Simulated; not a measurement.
**MgZrC: one candidate of a structure search**

Where does this trial cell of MgZrC go when cell and atoms are let free?

Method: DFT PBE, scalar-relativistic, plane waves, PAW.

### Step 1. The system as given

Symmetry: P4/mmm, No. 123, tetragonal system. Conventional cell: a = 3.485 Å, b = 3.485 Å, c = 4.633 Å, α = 90.00°, β = 90.00°, γ = 90.00°. Around Mg (site symmetry 4/mmm) lie 2 Zr at 2.32 Å. Around Zr (site symmetry 4/mmm) lie 2 Mg at 2.32 Å and 4 C at 2.46 Å. C (site symmetry 4/mmm) has 4 Zr at 2.46 Å as nearest neighbours.

As a file:

```
CELL_PARAMETERS angstrom
3.48477 0.00000 0.00000
0.00000 3.48477 0.00000
0.00000 0.00000 4.63313
ATOMIC_POSITIONS crystal
Mg 0.00000 0.00000 0.50000
Zr 0.00000 0.00000 0.00000
C 0.50000 0.50000 0.00000
```

Recipe of the guess: random cell by space group and Wyckoff sites (P4/mmm, No. 123). Its size is a rough estimate.

### Step 2. A first look at the guess

File input.yaml:

```yaml
crystal:
  lattice:
    - [3.48477194, 0.0, 0.0]
    - [0.0, 3.48477194, 0.0]
    - [0.0, 0.0, 4.6331299]
  atoms:
    - { symbol: Mg, position: [0.0, 0.0, 0.5] }
    - { symbol: Zr, position: [0.0, 0.0, 0.0] }
    - { symbol: C, position: [0.5, 0.5, 0.0] }
basis:
  ecutwfc: 420
kpoints:
  mp_grid: { grid: [6, 6, 4] }
hamiltonian:
  xc: pbe
scf:
  occupations: { method: gaussian, width: 0.1 }
  lower_state_search: "off"
output:
  forces: true
  stress: true
  eigenvalues: true
```

Command:

```sh
dft run input.yaml --threads 1 --pin off --max-ram 2048MiB --backend cpu --events-out ev --progress --plain --runs-dir out
```

The program printed:

```text
Warning: RAYON_NUM_THREADS=1 ignored (pool sized by the plan → 1); use --threads N
Engine: dft, aarch64-unknown-linux-gnu
Pseudopotentials: kind: paw
Pseudopotential: Mg, paw, valence charge 10, recommended cutoff 420 eV (normal), Mg.paw
Pseudopotential: Zr, paw, valence charge 12, recommended cutoff 420 eV (normal), Zr.paw
Pseudopotential: C, paw, valence charge 4, recommended cutoff 420 eV (normal), C.paw
Functional definition: PBE
  parameter kappa = 0.804
  parameter beta = 0.06672455060314922
  exchange = pbe_x(kappa = kappa, mu = beta*pi^2/3)
  correlation = pbe_c(beta = beta)
Crystal: 3 atoms, lattice volume = 56.263 Å³
Basis set: ecut = 420 eV, 1067 PW (Γ), exchange–correlation on 48×48×64 points (8 copies of the dense FFT grid, shifted against one another)
Bands: 17, of which v1, the nominal top of the filled ones, is band 13 counted from 1 (12 counted from 0)
Symmetry: 16 space group operations
Space group: P4/mmm (ITA 123), of the structure as read, at distance tolerance 3.8e-5 Å
k-points: 30 of 144
Non-local potential: Mg, projectors of the file, l = 0: 3, l = 1: 2, l = 2: 1
Non-local potential: Zr, projectors of the file, l = 0: 3, l = 1: 2, l = 2: 2, l = 3: 2
Non-local potential: C, projectors of the file, l = 0: 2, l = 1: 2, l = 2: 1
PAW form: soft (Blöchl's): semilocal exchange-correlation on the pseudo side does not see the compensation charge
PAW one-centre angular grid: Mg, 110 points (default); XC on 64 Gauss nodes
PAW one-centre angular grid: Zr, 590 points (default); XC on 64 Gauss nodes
PAW one-centre angular grid: C, 110 points (default); XC on 64 Gauss nodes
Initial density: superposition of atomic densities (neutral atoms: chi_scale 0, normalization atom), corrected by the library's trained network
Initial wavefunctions: pseudopotential atomic-orbital guess
Functional: x = pbe(κ = 0.804, μ = 0.2195149727645171), c = pbe(β = 0.06672455060314922)
SCF iter   1: F=—  HF=-6354.338382 eV  |F-HF|=—  |Δ(HF+E_count)|=         —  Δρ=9.19e-3  dr2=6.47e-2  ethr=1.77e-3  ⟨swp⟩=5.2  Hψ=2462  notcnv=0
preconditioner: auto → Kerker (q_TF=auto, 2.399 Å⁻¹)  [metal: Δε(μ)=0.024 eV  Ē_g=5.641 eV  σ=0.100 eV  W_gap=0.13  n_scr=14 (ndim 8)  ℏωp=15.7 eV  f_vac=0.002  D(μ)=1.63/eV (n_scr^D=14)]
SCF iter   2: F=—  HF=-6354.326254 eV  |F-HF|=—  |Δ(HF+E_count)|=   1.21e-2  Δρ=4.42e-3  dr2=1.05e-2  ethr=2.49e-4  ⟨swp⟩=1.2  Hψ=758  notcnv=0
SCF iter   3: F=—  HF=-6354.324269 eV  |F-HF|=—  |Δ(HF+E_count)|=   1.99e-3  Δρ=1.80e-3  dr2=2.17e-3  ethr=4.02e-5  ⟨swp⟩=2.4  Hψ=763  notcnv=0
SCF iter   4: F=—  HF=-6354.324051 eV  |F-HF|=—  |Δ(HF+E_count)|=   2.17e-4  Δρ=4.36e-4  dr2=9.58e-5  ethr=8.35e-6  ⟨swp⟩=2.9  Hψ=862  notcnv=0
SCF iter   5: F=—  HF=-6354.324143 eV  |F-HF|=—  |Δ(HF+E_count)|=   9.14e-5  Δρ=9.77e-5  dr2=6.93e-6  ethr=3.68e-7  ⟨swp⟩=2.3  Hψ=677  notcnv=0
SCF iter   6: F=—  HF=-6354.324147 eV  |F-HF|=—  |Δ(HF+E_count)|=   4.28e-6  Δρ=3.44e-5  dr2=1.05e-6  ethr=2.66e-8  ⟨swp⟩=2.0  Hψ=811  notcnv=0
SCF iter   7: F=—  HF=-6354.324147 eV  |F-HF|=—  |Δ(HF+E_count)|=   1.28e-7  Δρ=1.19e-5  dr2=1.78e-7  ethr=4.04e-9  ⟨swp⟩=2.0  Hψ=871  notcnv=0
SCF iter   8: F=-6354.324147 eV  HF=-6354.324147 eV  |F-HF|=3.00e-9  |Δ(HF+E_count)|=   2.13e-8  Δρ=3.25e-6  dr2=6.75e-9  ethr=3.85e-10  ⟨swp⟩=4.6  Hψ=1727  notcnv=0
SCF 1 converged in 8 iterations: F = -6354.324147 eV  dr2 = 6.75e-9
SCF converged after 8 iterations
Free energy (F): -6354.324147 eV
Harris-Foulkes:  -6354.324147 eV  (|F-HF|=3.00e-9)
Internal energy: -6354.315216 eV  (E = F + TS)
E sigma→0 (E₀):  -6354.319682 eV
Entropy (-TS):   -0.008931 eV (-2.977 meV/atom)
Fermi energy:    8.367148 eV
--- Per-component energies (eV) ---
  E_band       = -479.595451
  E_kinetic    = 490.750115
  E_local      = -2561.896748  (includes V_loc(G=0)·N_el)
  E_nonlocal   = 204.918858
  E_hartree    = 892.755502
  E_xc         = -236.555829
  E_vxc        = -285.093979  (∫ρ·V_xc dr)
  E_paw        = -3344.807990  (= ΣΔE_a)
  E_vpaw       = -113.785656  (= ΣTr[D̂ρ^β])
  E_aug_tail   = 0.000022  (compensation charges beyond the density's cutoff)
  E_ewald      = -1799.479146
  E_smearing   = -0.008931  (= −TS)
  E_closure    = -0.000000  (closes the sum)
  Σ components = -6354.324147   (vs F -6354.324147, Δ=0.00e0)
--- Forces (eV/Å), atoms counted from 1 ---
  atom   1  Mg    -0.00000000     0.00000000     0.00000000
  atom   2  Zr     0.00000000     0.00000000     0.00000000
  atom   3  C      0.00000000     0.00000000     0.00000000
  max |Σ_I F_I| component: 3.12e-30 eV/Å
--- Stress (GPa, compression-positive) ---
      -25.276697       0.000000       0.000000
        0.000000     -25.276697       0.000000
        0.000000       0.000000      61.877340
  P = ⅓ Tr σ = 3.7746 GPa (37.746 kbar)
--- Band table (eV; the first three rows and the last of 30) ---
  k-point 0: bands = ["-67.8489", "-39.9777", "-34.7950", "-34.5325", "-34.5325", "-18.5327", "-17.7577", "-17.7577", "-1.2310", "4.7326", "7.3985", "8.2723", "9.1197", "9.1197", "10.3541", "10.3541", "11.7762"]
  k-point 1: bands = ["-67.8488", "-39.9876", "-34.7728", "-34.5324", "-34.5324", "-18.5759", "-17.7584", "-17.7584", "-1.1290", "4.5971", "7.6085", "8.3543", "9.1569", "9.1569", "10.1726", "10.1726", "11.7347"]
  k-point 2: bands = ["-67.8488", "-39.9974", "-34.7505", "-34.5324", "-34.5324", "-18.6188", "-17.7592", "-17.7592", "-1.0218", "4.4082", "8.0848", "8.4416", "9.2062", "9.2062", "9.9949", "9.9949", "10.9796"]
  k-point 29: bands = ["-67.8483", "-39.9633", "-34.7496", "-34.5375", "-34.5375", "-18.5682", "-17.9767", "-17.9767", "-0.3264", "7.3340", "7.3340", "7.5142", "7.5142", "8.0584", "8.9859", "11.3332", "13.4259"]
```

Run time: 1.9 s. Hardware: 1 thread of Arm Neoverse V1, shared host; peak memory 0.32 GiB.

From the probe: pressure 3.8 GPa, largest force 0.00 eV/Å, gap on this mesh none (metal). A guess like this is first relaxed loosely on the coarse mesh.

### Step 3. A loose first relaxation

input.yaml: that of step 2 with these lines changed.

```diff
@@ -22 +22,6 @@
   eigenvalues: true
+relax:
+  adjacent_minimum: "off"
+  f_tol: 0.04
+  max_steps: 70
+  cell: { stress_tol: 0.4 }
```

Command:

```sh
dft run input.yaml --threads 1 --pin off --max-ram 2048MiB --backend cpu --events-out ev --progress --plain --runs-dir out
```

The program printed:

```text
Warning: RAYON_NUM_THREADS=1 ignored (pool sized by the plan → 1); use --threads N
[... 10 set-up lines as earlier in the session ...]
Crystal: 3 atoms, lattice volume = 56.263 Å³
Basis set: ecut = 420 eV, 1067 PW (Γ), exchange–correlation on 48×48×64 points (8 copies of the dense FFT grid, shifted against one another)
Bands: 17, of which v1, the nominal top of the filled ones, is band 13 counted from 1 (12 counted from 0)
[... 2 set-up lines as earlier in the session ...]
k-points: 30 of 144
[... 10 set-up lines as earlier in the session ...]
SCF iter   1: F=—  HF=-6354.338382 eV  |F-HF|=—  |Δ(HF+E_count)|=         —  Δρ=9.19e-3  dr2=6.47e-2  ethr=1.77e-3  ⟨swp⟩=5.2  Hψ=2462  notcnv=0
preconditioner: auto → Kerker (q_TF=auto, 2.399 Å⁻¹)  [metal: Δε(μ)=0.024 eV  Ē_g=5.641 eV  σ=0.100 eV  W_gap=0.13  n_scr=14 (ndim 8)  ℏωp=15.7 eV  f_vac=0.002  D(μ)=1.63/eV (n_scr^D=14)]
SCF iter   2: F=—  HF=-6354.326254 eV  |F-HF|=—  |Δ(HF+E_count)|=   1.21e-2  Δρ=4.42e-3  dr2=1.05e-2  ethr=2.49e-4  ⟨swp⟩=1.2  Hψ=758  notcnv=0
SCF iter   3: F=—  HF=-6354.324269 eV  |F-HF|=—  |Δ(HF+E_count)|=   1.99e-3  Δρ=1.80e-3  dr2=2.17e-3  ethr=4.02e-5  ⟨swp⟩=2.4  Hψ=763  notcnv=0
SCF iter   4: F=—  HF=-6354.324051 eV  |F-HF|=—  |Δ(HF+E_count)|=   2.17e-4  Δρ=4.36e-4  dr2=9.58e-5  ethr=8.35e-6  ⟨swp⟩=2.9  Hψ=862  notcnv=0
SCF iter   5: F=—  HF=-6354.324143 eV  |F-HF|=—  |Δ(HF+E_count)|=   9.14e-5  Δρ=9.77e-5  dr2=6.93e-6  ethr=3.68e-7  ⟨swp⟩=2.3  Hψ=677  notcnv=0
SCF iter   6: F=—  HF=-6354.324147 eV  |F-HF|=—  |Δ(HF+E_count)|=   4.28e-6  Δρ=3.44e-5  dr2=1.05e-6  ethr=2.66e-8  ⟨swp⟩=2.0  Hψ=811  notcnv=0
SCF iter   7: F=—  HF=-6354.324147 eV  |F-HF|=—  |Δ(HF+E_count)|=   1.28e-7  Δρ=1.19e-5  dr2=1.78e-7  ethr=4.04e-9  ⟨swp⟩=2.0  Hψ=871  notcnv=0
SCF iter   8: F=-6354.324147 eV  HF=-6354.324147 eV  |F-HF|=3.00e-9  |Δ(HF+E_count)|=   2.13e-8  Δρ=3.25e-6  dr2=6.75e-9  ethr=3.85e-10  ⟨swp⟩=4.6  Hψ=1727  notcnv=0
SCF 1 converged in 8 iterations: F = -6354.324147 eV  dr2 = 6.75e-9
relax step   1: F+E_penalty+E_count = -6354.32414725 eV  Δ(F+E_penalty+E_count) = +0.000e0 eV  max|allowed force component| = 8.217e-33 eV/Å  Δτ_max = 0.0000 Å  P = +3.775 GPa  Ω = 56.263 Å³  (8 SCF iters, dr2 threshold 1.00e-7 eV, accepted)
Crystal: 3 atoms, lattice volume = 55.989 Å³
Basis set: ecut = 420 eV, 1069 PW (Γ), exchange–correlation on 48×48×64 points (8 copies of the dense FFT grid, shifted against one another)
Initial density: handed on by an earlier stage of this run
Initial wavefunctions: those handed on with the density
iter 1 solved again at ethr=4.37e-4 eV; its pass at ethr=3.10e-3 eV (dr2=1.14e-1 eV) is discarded
SCF iter   1: F=—  HF=-6355.645570 eV  |F-HF|=—  |Δ(HF+E_count)|=         —  Δρ=1.07e-2  dr2=1.16e-1  ethr=4.37e-4  ⟨swp⟩=1.3  Hψ=3144  notcnv=0
preconditioner: auto → Kerker (q_TF=auto, 2.401 Å⁻¹)  [metal: Δε(μ)=0.045 eV  Ē_g=5.842 eV  σ=0.100 eV  W_gap=0.25  n_scr=14 (ndim 8)  ℏωp=15.7 eV  f_vac=0.000  D(μ)=0.96/eV (n_scr^D=2)]
SCF iter   2: F=—  HF=-6355.626113 eV  |F-HF|=—  |Δ(HF+E_count)|=   1.95e-2  Δρ=3.60e-3  dr2=6.40e-3  ethr=4.37e-4  ⟨swp⟩=2.0  Hψ=758  notcnv=0
SCF iter   3: F=—  HF=-6355.625036 eV  |F-HF|=—  |Δ(HF+E_count)|=   1.08e-3  Δρ=1.95e-3  dr2=2.21e-3  ethr=2.46e-5  ⟨swp⟩=1.5  Hψ=527  notcnv=0
SCF iter   4: F=—  HF=-6355.624590 eV  |F-HF|=—  |Δ(HF+E_count)|=   4.45e-4  Δρ=2.25e-4  dr2=1.85e-5  ethr=8.48e-6  ⟨swp⟩=2.4  Hψ=831  notcnv=0
SCF iter   5: F=—  HF=-6355.624639 eV  |F-HF|=—  |Δ(HF+E_count)|=   4.91e-5  Δρ=3.89e-5  dr2=2.08e-6  ethr=7.13e-8  ⟨swp⟩=2.3  Hψ=770  notcnv=0
SCF iter   6: F=-6355.624639 eV  HF=-6355.624639 eV  |F-HF|=2.19e-8  |Δ(HF+E_count)|=   2.19e-7  Δρ=1.08e-5  dr2=1.24e-7  ethr=1.15e-9  ⟨swp⟩=5.5  Hψ=2312  notcnv=0
SCF 2 converged in 6 iterations: F = -6355.624639 eV  dr2 = 1.24e-7
relax step   2: F+E_penalty+E_count = -6355.62463922 eV  Δ(F+E_penalty+E_count) = -1.300e0 eV  max|allowed force component| = 1.841e-30 eV/Å  Δτ_max = 0.0000 Å  P = +3.170 GPa  Ω = 55.989 Å³  energy of the carried Pulay correction = +5.799e-4 eV  (6 SCF iters, dr2 threshold 3.00e-7 eV, accepted)
Crystal: 3 atoms, lattice volume = 55.747 Å³
Basis set: ecut = 420 eV, 1089 PW (Γ), exchange–correlation on 48×48×64 points (8 copies of the dense FFT grid, shifted against one another)
iter 1 solved again at ethr=3.87e-4 eV; its pass at ethr=3.10e-3 eV (dr2=1.01e-1 eV) is discarded
SCF iter   1: F=—  HF=-6356.509359 eV  |F-HF|=—  |Δ(HF+E_count)|=         —  Δρ=1.04e-2  dr2=1.03e-1  ethr=3.87e-4  ⟨swp⟩=1.3  Hψ=3168  notcnv=0
preconditioner: auto → Kerker (q_TF=auto, 2.403 Å⁻¹)  [metal: Δε(μ)=0.084 eV  Ē_g=5.968 eV  σ=0.100 eV  W_gap=0.44  n_scr=14 (ndim 8)  ℏωp=15.7 eV  f_vac=0.000  D(μ)=1.54/eV (n_scr^D=6)]
SCF iter   2: F=—  HF=-6356.491936 eV  |F-HF|=—  |Δ(HF+E_count)|=   1.74e-2  Δρ=3.59e-3  dr2=6.90e-3  ethr=3.87e-4  ⟨swp⟩=2.0  Hψ=751  notcnv=0
SCF iter   3: F=—  HF=-6356.490722 eV  |F-HF|=—  |Δ(HF+E_count)|=   1.21e-3  Δρ=1.89e-3  dr2=2.19e-3  ethr=2.65e-5  ⟨swp⟩=1.5  Hψ=524  notcnv=0
SCF iter   4: F=—  HF=-6356.490259 eV  |F-HF|=—  |Δ(HF+E_count)|=   4.62e-4  Δρ=2.34e-4  dr2=1.78e-5  ethr=8.41e-6  ⟨swp⟩=2.5  Hψ=847  notcnv=0
SCF iter   5: F=—  HF=-6356.490268 eV  |F-HF|=—  |Δ(HF+E_count)|=   8.66e-6  Δρ=6.35e-5  dr2=3.62e-6  ethr=6.84e-8  ⟨swp⟩=2.1  Hψ=737  notcnv=0
SCF iter   6: F=-6356.490268 eV  HF=-6356.490268 eV  |F-HF|=1.63e-8  |Δ(HF+E_count)|=   4.29e-7  Δρ=1.20e-5  dr2=8.92e-8  ethr=1.15e-9  ⟨swp⟩=3.7  Hψ=2316  notcnv=0
SCF 3 converged in 6 iterations: F = -6356.490268 eV  dr2 = 8.92e-8
relax step   3: F+E_penalty+E_count = -6356.49026766 eV  Δ(F+E_penalty+E_count) = -8.656e-1 eV  max|allowed force component| = 5.764e-29 eV/Å  Δτ_max = 0.0000 Å  P = +3.943 GPa  Ω = 55.747 Å³  energy of the carried Pulay correction = +1.139e-3 eV  (6 SCF iters, dr2 threshold 3.00e-7 eV, accepted)
[... from here on, the SCF cycles and remarks between the steps are left out ...]
relax step   4: F+E_penalty+E_count = -6356.99402644 eV  Δ(F+E_penalty+E_count) = -5.038e-1 eV  max|allowed force component| = 1.118e-30 eV/Å  Δτ_max = 0.0000 Å  P = +4.737 GPa  Ω = 56.176 Å³  energy of the carried Pulay correction = +1.270e-3 eV  (7 SCF iters, dr2 threshold 3.00e-7 eV, accepted)
relax step   5: F+E_penalty+E_count = -6357.26261425 eV  Δ(F+E_penalty+E_count) = -2.686e-1 eV  max|allowed force component| = 2.831e-30 eV/Å  Δτ_max = 0.0000 Å  P = +2.556 GPa  Ω = 58.257 Å³  energy of the carried Pulay correction = +3.857e-4 eV  (6 SCF iters, dr2 threshold 3.00e-7 eV, accepted)
relax step   6: F+E_penalty+E_count = -6357.40224931 eV  Δ(F+E_penalty+E_count) = -1.396e-1 eV  max|allowed force component| = 1.972e-31 eV/Å  Δτ_max = 0.0000 Å  P = +0.830 GPa  Ω = 60.305 Å³  energy of the carried Pulay correction = -4.226e-4 eV  (6 SCF iters, dr2 threshold 3.00e-7 eV, accepted)
relax step   7: F+E_penalty+E_count = -6357.44071422 eV  Δ(F+E_penalty+E_count) = -3.846e-2 eV  max|allowed force component| = 4.109e-33 eV/Å  Δτ_max = 0.0000 Å  P = -0.301 GPa  Ω = 62.232 Å³  energy of the carried Pulay correction = -1.109e-3 eV  (7 SCF iters, dr2 threshold 3.00e-7 eV, accepted)
relax step   8: F+E_penalty+E_count = -6357.50872177 eV  Δ(F+E_penalty+E_count) = -6.801e-2 eV  max|allowed force component| = 5.999e-31 eV/Å  Δτ_max = 0.0000 Å  P = +0.707 GPa  Ω = 62.232 Å³  stress off target by 2.75e0 GPa  SCF on the basis re-selected at this cell (its energy is not comparable with the rows above)  (7 SCF iters)
relax step   9: F+E_penalty+E_count = -6357.52576161 eV  Δ(F+E_penalty+E_count) = -1.704e-2 eV  max|allowed force component| = 1.325e-31 eV/Å  Δτ_max = 0.0000 Å  P = +0.252 GPa  Ω = 63.476 Å³  energy of the carried Pulay correction = -6.422e-4 eV  (6 SCF iters, dr2 threshold 3.00e-7 eV, accepted)
relax step  10: F+E_penalty+E_count = -6357.52920091 eV  Δ(F+E_penalty+E_count) = -3.439e-3 eV  max|allowed force component| = 1.131e-30 eV/Å  Δτ_max = 0.0000 Å  P = +0.117 GPa  Ω = 64.324 Å³  energy of the carried Pulay correction = -1.136e-3 eV  (6 SCF iters, dr2 threshold 3.00e-7 eV, accepted)
iter 1 solved again at ethr=3.01e-8 eV; its pass at ethr=3.10e-3 eV (dr2=7.83e-6 eV) is discarded
SCF iter   1: F=—  HF=-6357.530601 eV  |F-HF|=—  |Δ(HF+E_count)|=         —  Δρ=1.13e-4  dr2=1.67e-6  ethr=3.01e-8  ⟨swp⟩=3.6  Hψ=3895  notcnv=0
preconditioner: auto → none  [insulator: Δε(μ)=0.246 eV  Ē_g=5.664 eV  σ=0.100 eV  W_gap=0.76  n_scr=16 (ndim 8)  ℏωp=14.6 eV  f_vac=0.000  D(μ)=1.77/eV (n_scr^D=16)  ε∞_Penn≈7.7]
SCF iter   2: F=—  HF=-6357.530613 eV  |F-HF|=—  |Δ(HF+E_count)|=   1.27e-5  Δρ=5.48e-5  dr2=2.19e-7  ethr=6.43e-9  ⟨swp⟩=2.0  Hψ=639  notcnv=0
SCF iter   3: F=—  HF=-6357.530616 eV  |F-HF|=—  |Δ(HF+E_count)|=   3.18e-6  Δρ=1.01e-5  dr2=8.65e-9  ethr=8.41e-10  ⟨swp⟩=2.0  Hψ=706  notcnv=0
iter 4 did not close the SCF: its close was put off for the readings that it lacked (scf_convergence_deferred on its scf_iter line)
SCF iter   4: F=-6357.530617 eV  HF=-6357.530617 eV  |F-HF|=3.22e-10  |Δ(HF+E_count)|=   1.12e-7  Δρ=1.12e-6  dr2=5.28e-10  ethr=3.33e-11  ⟨swp⟩=2.0  Hψ=675  notcnv=0
iter 5 did not close the SCF: its close was put off for the readings that it lacked (scf_convergence_deferred on its scf_iter line)
SCF iter   5: F=-6357.530617 eV  HF=-6357.530617 eV  |F-HF|=1.82e-12  |Δ(HF+E_count)|=  6.44e-10  Δρ=1.67e-7  dr2=1.51e-11  ethr=2.03e-12  ⟨swp⟩=2.0  Hψ=669  notcnv=0
SCF iter   6: F=-6357.530617 eV  HF=-6357.530617 eV  |F-HF|=9.09e-13  |Δ(HF+E_count)|=  3.64e-12  Δρ=4.59e-8  dr2=2.83e-12  ethr=1.00e-12  ⟨swp⟩=2.0  Hψ=1344  notcnv=0
SCF 11 converged in 6 iterations: F = -6357.530617 eV  dr2 = 2.83e-12
relax step  11: F+E_penalty+E_count = -6357.53061656 eV  Δ(F+E_penalty+E_count) = -1.416e-3 eV  max|allowed force component| = 5.737e-31 eV/Å  Δτ_max = 0.0000 Å  P = +0.119 GPa  Ω = 64.324 Å³  stress off target by 1.77e-1 GPa  SCF on the basis re-selected at this cell (its energy is not comparable with the rows above)  (6 SCF iters)
basis re-selected at this cell: Δ(F+E_penalty+E_count) = -1.416e-3 eV, ΔP = +0.002 GPa vs the last step (what re-selecting the basis moved, of the pressure what is left beyond the Pulay correction that the steps carried, after the strain that the cell walked since its last selection, with what the two solves' SCF thresholds leave and, on support functions, any second-order correction that the steps lacked; it is no measure of the basis error at this ecutwfc). This SCF's stress stands 1.77e-1 GPa from its target on what of the cell is left free (relax.cell.stress_tol is 4.00e-1 GPa) and its largest allowed force component is 5.74e-31 eV/Å (relax.f_tol is 4.00e-2 eV/Å): within both
SCF converged after 6 iterations
Free energy (F): -6357.530617 eV
Harris-Foulkes:  -6357.530617 eV  (|F-HF|=9.09e-13)
Internal energy: -6357.521761 eV  (E = F + TS)
E sigma→0 (E₀):  -6357.526189 eV
Entropy (-TS):   -0.008855 eV (-2.952 meV/atom)
Fermi energy:    7.061652 eV
--- Per-component energies (eV) ---
  E_band       = -509.928164
  E_kinetic    = 492.353362
  E_local      = -2697.008727  (includes V_loc(G=0)·N_el)
  E_nonlocal   = 202.305709
  E_hartree    = 946.357014
  E_xc         = -236.722502
  E_vxc        = -285.192878  (∫ρ·V_xc dr)
  E_paw        = -3345.226590  (= ΣΔE_a)
  E_vpaw       = -115.099713  (= ΣTr[D̂ρ^β])
  E_aug_tail   = 0.000021  (compensation charges beyond the density's cutoff)
  E_ewald      = -1719.580048
  E_smearing   = -0.008855  (= −TS)
  E_closure    = 0.000000  (closes the sum)
  Σ components = -6357.530617   (vs F -6357.530617, Δ=0.00e0)
--- Forces (eV/Å), atoms counted from 1 ---
  atom   1  Mg     0.00000000     0.00000000     0.00000000
  atom   2  Zr     0.00000000    -0.00000000     0.00000000
  atom   3  C      0.00000000     0.00000000     0.00000000
  max |Σ_I F_I| component: 1.73e-30 eV/Å
--- Stress (GPa, compression-positive) ---
        0.176984      -0.000000       0.000000
       -0.000000       0.176984      -0.000000
        0.000000      -0.000000       0.003539
  P = ⅓ Tr σ = 0.1192 GPa (1.192 kbar)
--- Band table (eV; the first three rows and the last of 30) ---
  k-point 0: bands = ["-69.1181", "-40.9141", "-35.8738", "-35.8738", "-35.8699", "-19.2956", "-18.6096", "-18.6096", "-2.7754", "2.6874", "4.9435", "6.8379", "8.5029", "8.5029", "9.3503", "10.4496", "10.4789"]
  k-point 1: bands = ["-69.1181", "-40.9141", "-35.8738", "-35.8738", "-35.8698", "-19.2961", "-18.6096", "-18.6096", "-2.7616", "2.5872", "5.2625", "6.8417", "8.1485", "8.5048", "8.5048", "10.4573", "10.4573"]
  k-point 2: bands = ["-69.1181", "-40.9142", "-35.8738", "-35.8738", "-35.8698", "-19.2966", "-18.6096", "-18.6096", "-2.7476", "2.4973", "5.7095", "6.8455", "7.3097", "8.5068", "8.5068", "10.4362", "10.4362"]
  k-point 29: bands = ["-69.1164", "-40.8140", "-35.8874", "-35.8874", "-35.8672", "-19.1821", "-19.1001", "-19.1001", "-2.0975", "6.8412", "6.8412", "7.2578", "7.2578", "7.3754", "8.4946", "9.9523", "10.8313"]
--- Relaxed structure (9 steps of the walk, 9 accepted, 2 SCFs on fresh bases) ---
  F+E_penalty+E_count = -6357.53061656 eV   max|allowed force component| = 5.737e-31 eV/Å   (the final SCF, on the basis selected at the relaxed cell)
  cell:  # Å, volume = 64.3245 Å³
    - [3.2086233368706574, -1.3136158413802248e-33, 0.0]
    - [-1.3136158413802248e-33, 3.208623336870658, 0.0]
    - [0.0, 0.0, 6.247968333393357]
  atoms:
    - { symbol: Mg, position: [-8.815379092351483e-36, 3.885963028465143e-36, 0.5] }
    - { symbol: Zr, position: [-1.5022125596149973e-35, -1.9429815142325724e-36, 0.0] }
    - { symbol: C, position: [0.5, 0.5000000000000001, 0.0] }
```

It took 23 s on 1 thread of Arm Neoverse V1, shared host; peak memory 0.35 GiB.

Step by step:

| step | E - E(step 1) (eV/cell) | largest force component (eV/Å) | pressure (GPa) | volume (Å³) |
| --- | --- | --- | --- | --- |
| 1 | 0.0000 | 0.0000 | 3.77 | 56.26 |
| 2 | -1.3005 | 0.0000 | 3.17 | 55.99 |
| 3 | -2.1661 | 0.0000 | 3.94 | 55.75 |
| 4 | -2.6699 | 0.0000 | 4.74 | 56.18 |
| 5 | -2.9385 | 0.0000 | 2.56 | 58.26 |
| 6 | -3.0781 | 0.0000 | 0.83 | 60.30 |
| 7 | -3.1166 | 0.0000 | -0.30 | 62.23 |
| 8 | -3.1846 | 0.0000 | 0.71 | 62.23 |
| 9 | -3.2016 | 0.0000 | 0.25 | 63.48 |
| 10 | -3.2051 | 0.0000 | 0.12 | 64.32 |
| 11 | -3.2065 | 0.0000 | 0.12 | 64.32 |

Step 1 is the start. Steps 8, 11 each repeat the geometry before them on a plane-wave basis chosen anew, so the energy can jump there without any move.

|  | before | after | change |
| --- | --- | --- | --- |
| a (Å) | 3.485 | 3.209 | -7.9 % |
| b (Å) | 3.485 | 3.209 | -7.9 % |
| c (Å) | 4.633 | 6.248 | +34.9 % |
| volume (Å³/atom) | 18.75 | 21.44 | +14.3 % |
| shortest distance (Å) | 2.317 | 2.269 | -2.1 % |
| space group (0.01 Å) | P4/mmm | P4/mmm | same |

The run keeps the 16 symmetry operations of the start, so it could not have lowered the symmetry.

(Continued in part 2 of 2.)
